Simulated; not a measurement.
# BeS (rocksalt type): how the settings move a single-point run

Question: which choices in the input matter for BeS (rocksalt type)?

Program: an electronic-structure code. Level of theory: reference: DFT, LDA, all-electron LAPW, scalar-relativistic. These are calculated values, not measurements.

1 further run of the same task is left out (set aside as unsound or not needed). Runs told in other sessions of the task aren't counted.

### Step 1. The system as given

It takes space group Fm-3m (No. 225, cubic). The conventional cell has a = 3.842 Å, b = 3.842 Å, c = 3.842 Å, α = 90.00°, β = 90.00°, γ = 90.00°. Around Be (site symmetry m-3m) lie 6 S at 1.92 Å. Around S (site symmetry m-3m) lie 6 Be at 1.92 Å.

As a file:

```xyz
2
Lattice="0.0000 1.9212 1.9212 1.9212 0.0000 1.9212 1.9212 1.9212 0.0000" Properties=species:S:1:pos:R:3 pbc="T T T"
Be    0.0000    0.0000    0.0000
S     1.9212    1.9212    1.9212
```

### Step 2. The reference run

input.yaml reads:

```yaml
crystal:
  lattice:
    - [0.0, 1.9212167788, 1.9212167788]
    - [1.9212167788, 0.0, 1.9212167788]
    - [1.9212167788, 1.9212167788, 0.0]
  atoms:
    - { symbol: Be, position: [0.0, 0.0, 0.0] }
    - { symbol: S, position: [0.5, 0.5, 0.5] }
kpoints:
  mp_grid: { grid: [17, 17, 17] }
scf:
  occupations: { method: fermi_dirac, width: 0.08 }
hamiltonian:
  xc: lda
  pseudopotentials: { kind: all_electron, lapw: { basis_error: 0.001 } }
output:
  forces: true
  stress: true
  eigenvalues: true
  populations: true
```

On the command line:

```sh
$ dft run input.yaml --threads 1 --pin off --max-ram 2048MiB --backend cpu --events-out ev --progress --plain --runs-dir out
```

Excerpt of the output:

```text
[...]
Basis set: ecut = 280.125782308406 eV, 169 PW (Γ), exchange–correlation at level 2
[...]
k-points: 165 of 4913
[...]
SCF iter   1: F=—  HF=-11225.869967 eV  |F-HF|=—  |Δ(HF+E_count)|=         —  Δρ=4.83e-2  dr2=2.28e-1  ethr=1.27e-3  ⟨swp⟩=2.1  Hψ=15440  notcnv=0
preconditioner: auto → none  [insulator: Δε(μ)=0.773 eV  Ē_g=16.617 eV  σ=0.080 eV  W_gap=0.98  n_scr=8 (ndim 8)  ℏωp=27.9 eV  f_vac=0.000  D(μ)=0.00/eV (n_scr^D=0)  ε∞_Penn≈3.8]
SCF iter   2: F=—  HF=-11225.809179 eV  |F-HF|=—  |Δ(HF+E_count)|=   6.08e-2  Δρ=2.17e-2  dr2=4.53e-2  ethr=1.27e-3  ⟨swp⟩=2.0  Hψ=6148  notcnv=0  defer=1
[...]
SCF iter   4: F=—  HF=-11225.797017 eV  |F-HF|=—  |Δ(HF+E_count)|=   1.86e-4  Δρ=3.22e-4  dr2=8.90e-6  ethr=2.58e-6  ⟨swp⟩=2.0  Hψ=5496  notcnv=0
SCF iter   5: F=-11225.797016 eV  HF=-11225.797016 eV  |F-HF|=1.46e-8  |Δ(HF+E_count)|=   3.87e-7  Δρ=1.13e-5  dr2=4.60e-9  ethr=4.94e-8  ⟨swp⟩=2.0  Hψ=5501  notcnv=0
[...]
SCF converged after 5 iterations
Free energy (F): -11225.797016 eV
[...]
E sigma→0 (E₀):  -11225.796922 eV
[...]
Fermi energy:    19.723672 eV
[...]
  P = ⅓ Tr σ = 156.1325 GPa (1561.325 kbar)
[...]
```

It took 10 s on 1 thread of Arm Neoverse V1, shared host; peak memory 0.32 GiB.

### Step 3. Changing settings: mixing.algorithm msr1, mixing.beta 0.2, mixing.ndim 4, preconditioner local_kerker

Edit input.yaml of step 2 so:

```diff
@@ -12,2 +12,3 @@
   occupations: { method: fermi_dirac, width: 0.08 }
+  mixing: { algorithm: msr1, beta: 0.2, ndim: 4, preconditioner: local_kerker }
 hamiltonian:
```

On the command line:

```sh
$ dft run input.yaml --threads 1 --pin off --max-ram 2048MiB --backend cpu --events-out ev --progress --plain --runs-dir out
```

Standard output:

```text
Be: projections on atomic orbitals take those of the free atom 1s2 2s2, of charge +0.00 (hamiltonian.pseudopotentials.projection_atoms)
S: projections on atomic orbitals take those of the free atom 1s2 2s2 2p6 3s2 3p4, of charge +0.00 (hamiltonian.pseudopotentials.projection_atoms)
LAPW: plane waves up to 8.575 Å⁻¹, error target 1.0e-3 eV per atom; small_component_spin mean_spin; Be in spheres of 0.880 Å, 4 of its electrons in bands, Dirac shells []; S in spheres of 1.041 Å, 14 of its electrons in bands, Dirac shells []
Engine: dft
Pseudopotentials: kind: all_electron
Pseudopotential: Be, LAPW, valence charge 4, Koelling and Harmon's equation, gaussian nucleus
Pseudopotential: S, LAPW, valence charge 14, Koelling and Harmon's equation, gaussian nucleus
Functional definition: SPW92
  exchange = slater_x
  correlation = pw_c
Crystal: 2 atoms, lattice volume = 14.183 Å³
Basis set: ecut = 280.125782308406 eV, 169 PW (Γ), exchange–correlation at level 2
Bands: 13, of which v1, the nominal top of the filled ones, is band 9 counted from 1 (8 counted from 0)
Symmetry: 48 space group operations
Space group: Fm-3m (ITA 225), of the structure as read, at distance tolerance 2.4e-5 Å
k-points: 165 of 4913
Non-local potential: Be, projectors of the file, none
Non-local potential: S, projectors of the file, none
Initial density: superposition of atomic densities (chi_scale 0.1, normalization cell, long waves kept (reshape's long-wave potential 0.00 eV rms))
Initial wavefunctions: plane waves of lowest kinetic energy (no species holds an atomic orbital)
Functional: x = slater, c = lda
iter 1 solved again at ethr=1.27e-3 eV; its pass at ethr=1.00e-1 eV (dr2=2.28e-1 eV) is discarded
SCF iter   1: F=—  HF=-11225.869967 eV  |F-HF|=—  |Δ(HF+E_count)|=         —  Δρ=4.83e-2  dr2=2.28e-1  ethr=1.27e-3  ⟨swp⟩=2.1  Hψ=15440  notcnv=0
SCF iter   2: F=—  HF=-11225.846191 eV  |F-HF|=—  |Δ(HF+E_count)|=   2.38e-2  Δρ=4.05e-2  dr2=1.62e-1  ethr=1.27e-3  ⟨swp⟩=2.0  Hψ=5538  notcnv=0  defer=1
iter 3 solved again at ethr=1.20e-5 eV; its pass at ethr=9.02e-4 eV (dr2=2.16e-3 eV) is discarded
SCF iter   3: F=—  HF=-11225.797250 eV  |F-HF|=—  |Δ(HF+E_count)|=   4.89e-2  Δρ=4.28e-3  dr2=2.16e-3  ethr=1.20e-5  ⟨swp⟩=2.0  Hψ=10449  notcnv=0
SCF iter   4: F=—  HF=-11225.797009 eV  |F-HF|=—  |Δ(HF+E_count)|=   2.41e-4  Δρ=1.19e-3  dr2=1.27e-4  ethr=1.20e-5  ⟨swp⟩=2.0  Hψ=5497  notcnv=0
SCF iter   5: F=—  HF=-11225.797017 eV  |F-HF|=—  |Δ(HF+E_count)|=   7.64e-6  Δρ=2.18e-4  dr2=4.60e-6  ethr=7.07e-7  ⟨swp⟩=2.0  Hψ=5497  notcnv=0
SCF iter   6: F=—  HF=-11225.797017 eV  |F-HF|=—  |Δ(HF+E_count)|=   3.71e-7  Δρ=5.56e-5  dr2=2.06e-7  ethr=2.55e-8  ⟨swp⟩=2.0  Hψ=5497  notcnv=0
SCF iter   7: F=-11225.797016 eV  HF=-11225.797017 eV  |F-HF|=2.62e-8  |Δ(HF+E_count)|=   5.50e-8  Δρ=1.39e-5  dr2=2.75e-8  ethr=1.15e-9  ⟨swp⟩=2.0  Hψ=5497  notcnv=0
SCF 1 converged in 7 iterations: F = -11225.797016 eV  dr2 = 2.75e-8
SCF converged after 7 iterations
Free energy (F): -11225.797016 eV
Harris-Foulkes:  -11225.797017 eV  (|F-HF|=2.62e-8)
Internal energy: -11225.796828 eV  (E = F + TS)
E sigma→0 (E₀):  -11225.796922 eV
Entropy (-TS):   -0.000188 eV (-0.094 meV/atom)
Fermi energy:    19.723549 eV
--- Per-component energies (eV) ---
  E_band       = -1241.273850
  E_kinetic    = 11300.927939
  E_xc         = -749.477848
  E_electrostatic = -21777.246919  (all electrons and nuclei)
  E_smearing   = -0.000188  (= −TS)
  E_closure    = 0.000000  (closes the sum)
  E_atoms      = -11218.736912  (free atoms, spherical and without spin; not in F)
  Σ components = -11225.797016   (vs F -11225.797016, Δ=0.00e0)
  Basis errors (estimates in eV, not in F): energy 5.5e-4 per atom: plane waves 5.4e-4 (3.1e-4 summed), levels above the bands 9.3e-49, relativity 3.5e-9, radial functions 1.5e-5, core shells 6.7e-15; eigenvalues (radial functions only) 1.1e-5; not estimated: angular momenta, meshes, grids; target (lapw.basis_error) 1.0e-3; muffin-tin radii Be 0.880 Å, S 1.041 Å
--- Forces (eV/Å), atoms counted from 1 ---
  atom   1  Be    -0.00000000     0.00000000     0.00000000
  atom   2  S      0.00000000     0.00000000     0.00000000
  max |Σ_I F_I| component: 1.51e-30 eV/Å
--- Stress (GPa, compression-positive) ---
      156.132793       0.000000       0.000000
        0.000000     156.132793       0.000000
        0.000000       0.000000     156.132793
  P = ⅓ Tr σ = 156.1328 GPa (1561.328 kbar)
--- Band table (eV; the first three rows and the last of 165) ---
  k-point 0: bands = ["-186.0538", "-131.6959", "-131.6959", "-131.6959", "-80.1389", "-2.2992", "18.6830", "18.6830", "18.6830", "26.5512", "26.5512", "26.5512", "31.5724"]
  k-point 1: bands = ["-186.0538", "-131.6959", "-131.6959", "-131.6959", "-80.1387", "-2.2161", "18.1051", "18.6232", "18.6232", "26.5776", "26.7586", "26.7586", "29.6911"]
  k-point 2: bands = ["-186.0538", "-131.6959", "-131.6959", "-131.6959", "-80.1384", "-1.9677", "16.6638", "18.4729", "18.4729", "26.4948", "27.0859", "27.0859", "28.2294"]
  k-point 164: bands = ["-186.0537", "-131.6962", "-131.6962", "-131.6961", "-80.1350", "5.0943", "8.4987", "8.8977", "12.3531", "24.9698", "26.3562", "27.8500", "29.5842"]
--- Löwdin populations: 2 sites ---
  site symbol       q [e]
     0     Be      2.5262
     1      S     17.0178
  spilling = 0.022802 (of n_electrons = 20.000000)
```

Wall time 12 s (1 thread of Arm Neoverse V1, shared host); peak memory 0.32 GiB.

With the changed mixing the energy agrees within 0.5 meV/atom. Cost: 7 SCF cycles against 5.

### Step 4. All runs together

| run | ending | energy change | pressure (GPa) | gap (eV) | force (eV/Å) | cycles | time |
| --- | --- | --- | --- | --- | --- | --- | --- |
| reference | converged | 0 | 156.1 | 0.51 | 0.00 | 5 | 10 s |
| 1: mixing.algorithm msr1, mixing.beta 0.2, mixing.ndim 4, preconditioner local_kerker | converged | 0.0 meV/atom | 156.1 | 0.51 | 0.00 | 7 | 12 s |

Residual by cycle in the longest SCF loop of each run; runs are numbered as in the table. The quantity is the density residual dr2, in eV.

```csv
cycle,reference,run 1
1,0.228,0.228
2,0.0453,0.162
3,4.6e-4,0.00216
4,8.9e-6,1.3e-4
5,4.6e-9,4.6e-6
6,-,2.1e-7
7,-,2.8e-8
```

**Reading.** Same state: the changed mixing leaves the energy within 0.5 meV/atom. Cost: 7 SCF cycles against 5. The structure is not at rest: the sound run finds 156 GPa, so these are no properties of the relaxed crystal. 
